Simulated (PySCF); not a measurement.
# BeCl2 (SMILES [Cl][Be][Cl]) at 6 levels

Wanted: a comparison of 6 runs (B2PLYP/STO-3G, B3LYP/STO-3G, PBE0/STO-3G, UPBE0/STO-3G, CCSDTQ/STO-3G, UCCSD(T)/STO-3G) of BeCl2. 

The calculation is run with PySCF 2.14.0.

5 further runs of the same task are left out: 5 set aside as unsound or not needed.

**1. The structure to begin with**

The species is BeCl2 (3 atoms), meant as a singlet with charge 0. As SMILES, `[Cl][Be][Cl]`. The Be1–Cl3 distance was set to 3.874 Å, away from the relaxed value. At this shape a bond of the SMILES string is far longer than usual.

Bond lengths: Be1–Cl2 1.762 Å.

**2. The energy at B2PLYP/STO-3G (run 1)**

The input, run.py:

```python
from pyscf import gto, dft, mp

mol = gto.M(
    atom='''
Be    -0.035754    -0.044951     3.992676
Cl    -0.067142    -0.083350     7.321409
Cl     0.030557     0.037908    -3.327921
''',
    max_memory=1860,
    charge=0,
    unit='bohr',
    basis='sto-3g',
    verbose=3,
)

ks = dft.RKS(mol, xc='0.53*HF + 0.47*B88, 0.73*LYP')
ks.conv_tol = 1e-10
ks.grids.level = 5
ks.kernel()
if not ks.converged:
    ks = ks.newton().run(ks.mo_coeff, ks.mo_occ)

pt = mp.MP2(ks, frozen=10).run()
e_tot = ks.e_tot + 0.27 * pt.e_corr
print('PT2 part  %.8f' % (0.27 * pt.e_corr))
print('Final energy', e_tot)
```

Started as:

```
OMP_NUM_THREADS=1 python run.py
```

Output:

```text
converged SCF energy = -924.469416527963
E(RMP2) = -924.616498871768  E_corr = -0.147082343805232
E(SCS-RMP2) = -924.637299245161  E_corr = -0.167882717197856
PT2 part  -0.03971223
Final energy -924.5091287607905
```

It took 3.3 s on 1 thread of Arm Neoverse V1, shared host; peak memory 0.2 GiB.

**3. The energy at B3LYP/STO-3G (run 2)**

The input, job.py:

```python
from pyscf import gto, dft

mol = gto.Mole()
mol.atom = '''
Be      -0.018920      -0.023787       2.112833
Cl      -0.035530      -0.044107       3.874323
Cl       0.016170       0.020060      -1.761060
'''
mol.basis = 'sto-3g'
mol.verbose = 3
mol.max_memory = 1860
mol.build()

mf = dft.RKS(mol)
mf.xc = 'b3lyp'
mf.conv_tol = 1e-10
mf.grids.level = 5
mf.kernel()
if not mf.converged:
    mf = mf.newton().run(mf.mo_coeff, mf.mo_occ)

e_final = mf.e_tot
print(f'total energy: {e_final:.8f} hartree')
```

Started as:

```
OMP_NUM_THREADS=1 python job.py
```

Output:

```text
converged SCF energy = -924.851522339742
total energy: -924.85152234 hartree
```

Wall time 5.1 s (1 thread of Arm Neoverse V1, shared host); peak memory 0.2 GiB.

Run 3 isn't shown in full; the table further down has it.

**4. A single-point energy at UPBE0/STO-3G (run 4)**

The input, run.py:

```python
from pyscf import gto, dft

system = gto.Mole()
system.atom = 'Be -0.018920 -0.023787 2.112833; Cl -0.035530 -0.044107 3.874323; Cl 0.016170 0.020060 -1.761060'
system.basis = 'sto-3g'
system.verbose = 4
system.max_memory = 1860
system.build()

mf = dft.UKS(system)
mf.xc = 'pbe0'
mf.conv_tol = 1e-10
mf.grids.level = 5
mf.kernel()
if not mf.converged:
    mf = mf.newton().run(mf.mo_coeff, mf.mo_occ)
for _ in range(3):
    mo, _, stable, _ = mf.stability(return_status=True)
    if stable:
        break
    mf.kernel(mf.make_rdm1(mo, mf.mo_occ))

energy = mf.e_tot
print('E = %.10f Eh' % energy)
```

Started as:

```
OMP_NUM_THREADS=1 python run.py
```

Output:

```text
PySCF version 2.14.0

[INPUT] num. atoms = 3
[INPUT] num. electrons = 38
[INPUT] charge = 0
[INPUT] spin (= nelec alpha-beta = 2S) = 0
[INPUT] symmetry False subgroup None
[INPUT] Mole.unit = angstrom
[INPUT] Symbol           X                Y                Z      unit          X                Y                Z       unit  Magmom
[INPUT]  1 Be    -0.018920000000  -0.023787000000   2.112833000000 AA   -0.035753618277  -0.044950915325   3.992675716943 Bohr   0.0
[INPUT]  2 Cl    -0.035530000000  -0.044107000000   3.874323000000 AA   -0.067141969206  -0.083350150176   7.321409388103 Bohr   0.0
[INPUT]  3 Cl     0.016170000000   0.020060000000  -1.761060000000 AA    0.030556871434   0.037907906059  -3.327921088927 Bohr   0.0

[... 50 lines left out ...]
[... the frontier-level lines of each cycle are left out ...]
[... 1 line left out ...]
[... 1 line left out ...]
[... 134 lines left out ...]
converged SCF energy = -924.557077636544  <S^2> = 0.33822043  2S+1 = 1.5339106
[... 92 lines left out ...]
converged SCF energy = -924.585526485729  <S^2> = 0.81625388  2S+1 = 2.0651914
[... 2 lines left out ...]
E = -924.5855264857 Eh
```

Wall time 23 s (1 thread of Arm Neoverse V1, shared host); peak memory 0.36 GiB.

Run 5 isn't shown in full; the table further down has it.

**5. A single-point energy at UCCSD(T)/STO-3G (run 6)**

The input, start.xyz:

```xyz
3
BeCl2
Be    -0.018920    -0.023787     2.112833
Cl    -0.035530    -0.044107     3.874323
Cl     0.016170     0.020060    -1.761060
```

The input, calc.py:

```python
from pyscf import gto, cc

mol = gto.Mole()
mol.atom = 'start.xyz'
mol.verbose = 3
mol.basis = 'sto-3g'
mol.charge = 0
mol.max_memory = 1860
mol.build()

calc0 = mol.UHF()
calc0.conv_tol = 1e-10
calc0.kernel()
if not calc0.converged:
    calc0 = calc0.newton().run(calc0.mo_coeff, calc0.mo_occ)
for _ in range(3):
    mo, _, stable, _ = calc0.stability(return_status=True)
    if stable:
        break
    calc0.kernel(calc0.make_rdm1(mo, calc0.mo_occ))

mycc = cc.CCSD(calc0, frozen=10)
mycc.kernel()
e_t = mycc.ccsd_t()
etot = mycc.e_tot + e_t
print('E(%s) = %.9f' % ('CCSD(T)', etot))
```

Started as:

```
OMP_NUM_THREADS=1 python calc.py
```

Output:

```text
converged SCF energy = -923.478512624911  <S^2> = 2.2947688e-10  2S+1 = 1
<class 'pyscf.scf.uhf.UHF'> wavefunction has an internal instability
converged SCF energy = -923.592630999997  <S^2> = 0.9873967  2S+1 = 2.2247667
<class 'pyscf.scf.uhf.UHF'> wavefunction is stable in the internal stability analysis
E(UCCSD) = -923.6175840667782  E_corr = -0.02495306678158498
UCCSD(T) correction = -0.00215236259904564
E(CCSD(T)) = -923.619736429
```

It took 1.2 s on 1 thread of Arm Neoverse V1, shared host; peak memory 0.12 GiB.

**6. The series**

```csv
run,level,frozen core orbitals,follow instability,energy (Eh),dipole moment (D) of the reference,HOMO energy (eV),LUMO energy (eV),wall time
1,B2PLYP/STO-3G,10,–,-924.509129,4.56,-5.83,-2.54,3.3 s
2,B3LYP/STO-3G,–,–,-924.851522,4.12,-4.93,-3.61,5.1 s
3,PBE0/STO-3G,–,–,-924.554712,4.34,-5.16,-3.51,6.9 s
4,UPBE0/STO-3G,–,yes,-924.585526,1.40,-5.75,-3.41,23 s
5,CCSDTQ/STO-3G,10,–,-923.621353,5.63,-6.48,-0.96,29 s
6,UCCSD(T)/STO-3G,10,yes,-923.619736,1.30,-8.45,1.65,1.2 s
```

**7. What came out**

```
                                           quantity          value
                                run 6: total energy  -923.61974 Eh
        run 6: dipole moment (Hartree–Fock density)         1.30 D
         run 6: HOMO energy (Hartree–Fock orbitals)       -8.45 eV
         run 6: LUMO energy (Hartree–Fock orbitals)        1.65 eV
       run 6: HOMO–LUMO gap (Hartree–Fock orbitals)       10.10 eV
run 6: correlation energy (10 core orbitals frozen)      -27.1 mEh
                              run 6: (T) correction      -2.15 mEh
           run 6: ⟨S²⟩ of the reference determinant          0.987
                               run 6: T1 diagnostic          0.017
```

In words: Over runs 1, 2, 3, 4 the dipole moment (its size) runs from 1.40 D (UPBE0/STO-3G) to 4.56 D (B2PLYP/STO-3G). A double hybrid's value is that of its SCF part. Over runs 1, 2, 3, 4 the HOMO–LUMO gap runs from 1.32 eV (B3LYP/STO-3G) to 3.29 eV (B2PLYP/STO-3G). Totals of different functionals can't be ranked against each other. In runs 1, 2, 3, 4, 5, 6 the basis is minimal, so the values are rough. In runs 1, 2, 3 a closed-shell determinant meets a far-stretched bond, which it describes badly. Spin contamination of the reference: run 6 ⟨S²⟩ = 0.99, run 4 ⟨S²⟩ = 0.82. Where it is this large, the reference is a mixture of spin states, and values that rest on it are in doubt. All runs together took 69 s, the longest 29 s.
